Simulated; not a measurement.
This script for a ladder of methods at one geometry of C₂H₄Al₂, SMILES C=[C]1[AlH][AlH]1 with the program through its Python package holds a mistake.

`c2h4al2_methods.py`
```python
# -*- coding: utf-8 -*-
import dft as az
from ase import Atoms


def main():
    atoms = Atoms(["C", "C", "Al", "Al", "H", "H", "H", "H"], positions=[
        (-0.4626, 1.5998, -0.2258),
        (-0.1308, 0.3826, -0.0598),
        (1.3896, -0.9267, 0.0948),
        (-0.6108, -1.5422, 0.231),
        (0.2333, 2.4177, -0.3818),
        (-1.5668, 1.9078, -0.258),
        (3.0141, -1.2441, 0.1339),
        (-1.774, -2.652, 0.41),
    ])
    system = az.Crystal.molecule_from_ase(atoms)

    calculation = system.calculation().basis(gaussian="def2-SVP").stress()

    methods = ["mp2", "ccsd", "ccsd_t"]
    reports = [calculation.correlation(m).run(threads=1).report for m in methods]
    print(f"Hartree-Fock reference {reports[0]['reference_energy_ev'] / 27.211386246:.6f} Ha")
    best = reports[-1]["free_energy_ev"] - reports[-1]["reference_energy_ev"]
    for method, each in zip(methods, reports):
        gained = each["free_energy_ev"] - each["reference_energy_ev"]
        print(f"{method:8s} total {each['free_energy_ev'] / 27.211386246:.6f} Ha  correlation {gained:9.4f} eV  ({100 * gained / best:.1f} % of the last)")


if __name__ == "__main__":
    main()
```

```console
$ python c2h4al2_methods.py
Traceback (most recent call last):
  File "c2h4al2_methods.py", line 31, in <module>
    main()
    ~~~~^^
  File "c2h4al2_methods.py", line 22, in main
    reports = [calculation.correlation(m).run(threads=1).report for m in methods]
               ~~~~~~~~~~~~~~~~~~~~~~~~~~~~~~^^^^^^^^^^^
  ...
dft.RefusalError: invalid value for `basis.gaussian`: such a run doesn't read output.stress; remove what it names
$ echo $?
1
```
(Library frames cut from the traceback.)

Why does it end like this?

The fault: a molecule has no stress. The correction:

```diff
--- before
+++ after
@@ -18,3 +18,3 @@
 
-    calculation = system.calculation().basis(gaussian="def2-SVP").stress()
+    calculation = system.calculation().basis(gaussian="def2-SVP")
```

With that change:

```console
$ python c2h4al2_methods.py
Hartree-Fock reference -561.528759 Ha
mp2      total -561.904378 Ha  correlation  -10.2211 eV  (86.0 % of the last)
ccsd     total -561.947923 Ha  correlation  -11.4060 eV  (96.0 % of the last)
ccsd_t   total -561.965283 Ha  correlation  -11.8784 eV  (100.0 % of the last)
```

Reading the output:
- Total energies depend on the basis set; only differences at equal settings carry meaning.
- The geometry is a force-field or estimated start, not a minimum of this method, and the basis set is short of its limit. A lower total doesn't mark the better method: functionals have no common bound, and MP2 and coupled cluster aren't variational.
- Inner cores stay frozen, so this is valence correlation.
- The whole script took 9.7 s on 1 thread of Arm Neoverse V2, on a shared host, peak memory 0.3 GiB.
